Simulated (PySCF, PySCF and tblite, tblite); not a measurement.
# C6H6Br+: a path driven as a shift of bonds, and NMR exchange, part 2 of 2

PySCF and tblite. Atoms count from 0.

### 11 Shieldings, end: PBE0/pcSseg-1

Job settings and geometry (Å):

```
{"job": {"kind": "nmr", "xc": "PBE0", "basis": "pcSseg-1", "pop": false}, "charge": 1, "multiplicity": 1}
Br    -2.802984    -0.089661    -1.238532
C     -1.116289    -0.132486    -0.518187
C     -0.511506     1.132622    -0.061374
C      0.840547     1.052474     0.509063
C      1.499396    -0.137841     0.608546
C      0.859156    -1.314661     0.150050
C     -0.424817    -1.325400    -0.405023
H     -1.190075     1.629328     0.665868
H     -0.518174     1.870850    -0.892655
H      1.301593     1.983540     0.852171
H      2.503390    -0.195335     1.032432
H      1.391788    -2.267697     0.231870
H     -0.872122    -2.261937    -0.742991
```

Log:

```text
coarse grid: 53248 points
cycle   1  E = -2805.1761829755  dE =  1.778e-01  |g| = 7.599e-01  |ddm| = 3.672e+00
cycle   2  E = -2805.1326242621  dE =  4.356e-02  |g| = 6.551e-01  |ddm| = 9.486e-01
cycle   3  E = -2805.1872653045  dE = -5.464e-02  |g| = 3.271e-01  |ddm| = 7.765e-01
cycle   4  E = -2805.2155500955  dE = -2.828e-02  |g| = 7.273e-02  |ddm| = 3.414e-01
cycle   5  E = -2805.2165863257  dE = -1.036e-03  |g| = 1.772e-02  |ddm| = 6.646e-02
cycle   6  E = -2805.2166599160  dE = -7.359e-05  |g| = 3.739e-03  |ddm| = 1.545e-02
cycle   7  E = -2805.2166625095  dE = -2.594e-06  |g| = 1.289e-03  |ddm| = 4.959e-03
final grid: 112560 points
cycle   8  E = -2805.2166727849  dE =  2.594e-07  |g| = 1.689e-03  |ddm| = 3.452e-03
cycle   9  E = -2805.2166721180  dE =  6.669e-07  |g| = 2.340e-03  |ddm| = 4.179e-03
cycle  10  E = -2805.2166735111  dE = -1.393e-06  |g| = 2.199e-04  |ddm| = 2.427e-03
cycle  11  E = -2805.2166735233  dE = -1.215e-08  |g| = 4.409e-05  |ddm| = 2.075e-04
cycle  12  E = -2805.2166735238  dE = -5.271e-10  |g| = 1.066e-05  |ddm| = 5.360e-05
converged SCF energy = -2805.2166735238

GIAO shielding tensors (ppm)
atom      isotropic    diamagn.    paramagn.     s11        s22        s33       span
  0 Br    1443.061    3118.269   -1675.207    800.559   1645.312   1883.313   1082.755
  1 C      -36.064     257.403    -293.468   -147.226    -91.518    130.550    277.776
  2 C      126.397     249.489    -123.093     75.782    146.624    156.784     81.002
  3 C       -5.485     255.975    -261.460   -133.394    -47.931    164.870    298.264
  4 C       44.954     252.878    -207.924    -65.133     22.649    177.347    242.480
  5 C        8.193     254.398    -246.205   -100.127    -42.401    167.107    267.235
  6 C       37.471     249.517    -212.046    -66.564     25.954    153.023    219.587
  7 H       26.074      26.130      -0.056     20.325     27.006     30.892     10.567
  8 H       26.074      26.090      -0.016     20.325     27.005     30.893     10.568
  9 H       22.256      28.209      -5.952     19.665     20.612     26.492      6.827
 10 H       23.024      28.310      -5.285     20.829     22.769     25.475      4.646
 11 H       22.372      27.834      -5.462     20.389     20.795     25.932      5.543
 12 H       22.735      28.803      -6.068     19.123     20.497     28.584      9.461
```

Run time: 28 s. Hardware: 1 thread of Intel Xeon Platinum 8259CL at 2.50GHz, shared host; peak memory 0.99 GiB.

This run: HOMO -12.56 eV, LUMO -8.53 eV.

### 12 The path in numbers

Job settings and geometry (Å):

```
{"job": {"smiles": "BrC1C=C[CH+]C=C1", "charge": 1, "mult": 1, "motion": "shift", "what": "1,2-shift in an arenium ion", "atoms": [7, 1, 2], "drives": [{"terms": [["d", [7, 1], 1], ["d", [7, 2], -1]], "neg": true, "n": 14}], "study": "path", "level": {"kind": "nmr", "xc": "PBE0", "basis": "pcSseg-1"}, "fields": [60, 360, 900], "first": 4, "seed": 953, "refine": {"xc": "PBE0", "basis": "def2-SVP"}, "kind": "path"}, "charge": 1, "multiplicity": 1}
Br    -2.319122     0.158090    -1.905090
C     -1.132419     0.074512    -0.253868
C     -0.314300     1.267569    -0.079427
C      0.996550     1.159159     0.298370
C      1.577923    -0.104164     0.468068
C      0.837196    -1.280337     0.293129
C     -0.475634    -1.215490    -0.087877
H     -1.945599     0.124354     0.497991
H     -0.770880     2.231720    -0.256947
H      1.596922     2.046774     0.435167
H      2.629029    -0.173461     0.714578
H      1.316643    -2.239086     0.427165
H     -1.052370    -2.111179    -0.273942
```

Log:

```text
stationary points (kcal/mol above the start)
  n  kind          group   xTB      DFT    lowest mode
  0  minimum      Cs       0.00     0.00      48.9
  1  saddle       C1       6.66     8.48    -861.9
  2  minimum      Cs     -15.16   -10.72     114.3

GFN2-xTB energies: T/K, barrier G, reaction G (kcal/mol), k forward, k back (1/s)
 150.00     5.12   -14.60    2.2e+05   1.17e-16
 200.00     5.19   -14.57   1.79e+07   2.16e-09
 250.00     5.26   -14.54   2.62e+08   5.13e-05
 298.15     5.34   -14.51   1.53e+09      0.035
 350.00     5.42   -14.49   6.03e+09       5.39
 400.00     5.50   -14.47   1.64e+10        203
 500.00     5.68   -14.44   6.85e+10   3.35e+04

PBE0-D3(BJ)/def2-SVP energies: T/K, barrier G, reaction G (kcal/mol), k forward, k back (1/s)
 150.00     5.47   -11.08   6.66e+04   4.76e-12
 200.00     5.54   -11.05    7.3e+06   6.21e-06
 250.00     5.62   -11.02   1.28e+08     0.0299
 298.15     5.69   -10.99   8.35e+08       7.31
 350.00     5.78   -10.97   3.61e+09        509
 400.00     5.86   -10.95   1.05e+10   1.09e+04
 500.00     6.04   -10.92   4.79e+10   8.09e+05

PBE0/pcSseg-1 + D3(BJ) energies: T/K, barrier G, reaction G (kcal/mol), k forward, k back (1/s)
 150.00     6.93   -10.17        495   7.66e-13
 200.00     7.00   -10.13   1.85e+05   1.58e-06
 250.00     7.08   -10.10   6.76e+06       0.01
 298.15     7.15   -10.08    7.1e+07       2.92
 350.00     7.24   -10.05   4.42e+08        233
 400.00     7.32   -10.04   1.67e+09   5.49e+03
 500.00     7.50   -10.00    1.1e+10   4.68e+05
```

Barriers by level (kcal/mol; entropies in cal/(mol K)). Zero-point and thermal terms come from xTB in every row. ΔG‡ leaves symmetry out; the rate counts equivalent paths (a factor of 2); effective ΔG‡, where given, is the barrier that would give that rate by Eyring's equation alone:

```tsv
level	ΔE‡	with zero-point	ΔH‡	ΔS‡	ΔG‡ (298 K)	ΔE of reaction	k at 298 K (1/s)	effective ΔG‡
GFN2-xTB	6.66	4.95	4.61	-2.4	5.34	-15.16	1.5e+09	4.92
PBE0-D3(BJ)/def2-SVP	7.02	5.31	4.97	-2.4	5.69	-11.63	8.4e+08	5.28
PBE0/pcSseg-1 + D3(BJ)	8.48	6.77	6.43	-2.4	7.15	-10.72	7.1e+07	6.74
```

Sites that the driver pairs across this motion, and where their lines would merge (no couplings; faster rotations or exchange between molecules can average them sooner):

```tsv
nucleus	sites: shielding (ppm)	proton frequency (MHz)	spread (Hz)	coalescence (K)	lines at 298 K
¹³C	C1: 135.9; C1 (end): -36.1	900	38925	not given	–
¹³C	C2, C6: -11.8; C2 (end): 126.4; C6 (end): 37.5	900	31274	not given	–
¹³C	C3, C5: 46.6; C3 (end): -5.5; C5 (end): 8.2	900	11800	not given	–
¹³C	C4: -2.7; C4 (end): 45.0	900	10788	not given	–
¹H	H7: 25.57; H8, H12: 22.03; H7, H8 (end): 26.07; H12 (end): 22.73	900	3638	not given	–
¹H	H10: 21.99; H10 (end): 23.02	900	929	not given	–
¹H	H9, H11: 22.95; H9 (end): 22.26; H11 (end): 22.37	900	624	not given	–
```

A dash: the driver gave no coalescence for this row (it judged the minor form too scarce).

Rows that set an atom against itself at the end compare its shielding in the two forms.

### 13 Nudged elastic band

Job settings and geometry (Å):

```
{"job": {"spring": 200, "steps": 30, "start": "idpp", "xc": "GFN2-xTB", "basis": "xTB", "kind": "neb"}, "charge": 1, "multiplicity": 1}
Br    -2.318969     0.159198    -1.915179
C     -1.129553     0.074687    -0.267218
C     -0.312139     1.267758    -0.089730
C      0.996040     1.159683     0.297396
C      1.577101    -0.103393     0.469652
C      0.838225    -1.279724     0.287967
C     -0.472691    -1.215208    -0.099766
H     -1.942055     0.123730     0.485875
H     -0.766949     2.231822    -0.271786
H      1.594770     2.047748     0.438225
H      2.626585    -0.172577     0.722971
H      1.317390    -2.238692     0.422070
H     -1.047852    -2.111237    -0.289241
```

Log:

```text
image   E - E0 / eV
  0       0.0000
  1       0.0949
  2       0.3585
  3       0.0480
  4      -0.4353
  5      -0.6098
  6      -0.6572
```

This input is unsound on purpose: springs far too stiff.

The run did not converge, so its numbers are no properties of the molecule.

### 14 What came out

What follows sums up all 2 parts.

```
                               quantity                             value
       barrier (PBE0/pcSseg-1 + D3(BJ))  ΔE‡ 8.5, ΔG‡(298 K) 7.2 kcal/mol
                     barrier (GFN2-xTB)                  ΔE‡ 6.7 kcal/mol
                          rate at 298 K                       7.1e+07 s⁻¹
                        end of the path     -10.7 kcal/mol from the start
stages that failed or stayed incomplete                                 1
```

**Reading.** The barrier is 8.5 kcal/mol at the DFT level (xTB: 6.7); with thermal terms and the count of paths the DFT value gives a rate of 7.1e+07 s⁻¹ at 298 K. An error of 1.4 kcal/mol changes that rate tenfold. The moving atom is hydrogen and the barrier is narrow, so tunnelling, which is left out, should speed the exchange.
